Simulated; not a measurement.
# CO₂Pt: energies up the ladder

One table from this session's results is given with a row withheld; the runs are named, their logs left out.

Method: the levels named in each step.

**The structure to begin with**

Bond lengths: O1–C2 1.142 Å, C2–O3 1.154 Å, O3–Pt4 2.231 Å. Angles: O1–C2–O3 176.8°, C2–O3–Pt4 119.4°.

As a file:

```xyz
4

O     0.5692   -0.4265    3.3263
C    -0.0125   -0.5754    2.3546
O    -0.6421   -0.7612    1.4055
Pt    0.0067    0.1328   -0.5330
```

The first run:

Contents of input.yaml:

```yaml
crystal:
  periodic: [false, false, false]
  atoms:
    - { symbol: O, position_ang: [0.5692, -0.42653, 3.32631] }
    - { symbol: C, position_ang: [-0.01253, -0.57537, 2.35456] }
    - { symbol: O, position_ang: [-0.6421, -0.76117, 1.40549] }
    - { symbol: Pt, position_ang: [0.00675, 0.13283, -0.53303] }
basis:
  gaussian: { orbitals: def2-SVPD }
hamiltonian:
  xc: pbe
  dispersion: d4
relax:
  f_tol: 0.03
  max_steps: 200
```

Run with:

```sh
$ dft run input.yaml --threads 4 --pin off --max-ram 10240MiB --backend cpu --events-out ev --progress --plain --runs-dir out
```

Among the steps run: A rough first relaxation, PBE-D4/def2-SVPD; Relaxation, PBE0-D4/def2-TZVPPD; Frequencies, PBE0-D4/def2-TZVPPD; Single point, PBE-D4/def2-TZVPPD; Single point, r2SCAN-D4/def2-TZVPPD; Single point, B3LYP-D4/def2-TZVPPD; Single point, wB97M-V/def2-TZVPPD; Single point, B2PLYP/def2-TZVPPD; Single point, LDA/def2-TZVPPD; Single point, PBE0-D4/def2-SVPD; Single point, PBE-D4/def2-SVPD; The anion of multiplicity 2 at the same geometry, PBE0-D4/def2-TZVPPD; The anion of multiplicity 2 at the same geometry, PBE-D4/def2-TZVPPD; The anion of multiplicity 2 at the same geometry, r2SCAN-D4/def2-TZVPPD; The anion of multiplicity 2 at the same geometry, B3LYP-D4/def2-TZVPPD; The anion of multiplicity 2 at the same geometry, wB97M-V/def2-TZVPPD; The anion of multiplicity 2 at the same geometry, B2PLYP/def2-TZVPPD.

One table of the session follows, with a row left open; its other results are not shown here.

It belongs to the step «Vertical electron affinity». 

| level | vertical electron affinity (eV) |
| --- | --- |
| PBE-D4/def2-TZVPPD | 2.002 |
| r2SCAN-D4/def2-TZVPPD | 2.085 |
| B3LYP-D4/def2-TZVPPD | 2.029 |
| wB97M-V/def2-TZVPPD | ? |
| B2PLYP/def2-TZVPPD | 1.918 |

**Question.** Estimate the row for wB97M-V/def2-TZVPPD.

The run gave: vertical electron affinity (eV): 1.700. In the column «vertical electron affinity (eV)» it is the lowest.

Cost: 17 timed runs behind this (inputs of 4 atoms) took 1.9 to 60 s of wall time each (median 9.6 s), on 4 threads of Intel Xeon at 2.5 GHz (Skylake/Cascade Lake). For example: PBE0-D4/def2-SVPD single point, 1.9 s; PBE-D4/def2-SVPD single point, 4.7 s; LDA/def2-TZVPPD single point, 7.9 s; PBE-D4/def2-TZVPPD single point, 9.6 s; wB97M-V/def2-TZVPPD single point, 13 s; PBE0-D4/def2-TZVPPD vibrational analysis, 60 s. This isn't a like-for-like benchmark. The hosts were shared, and the program was a development build.
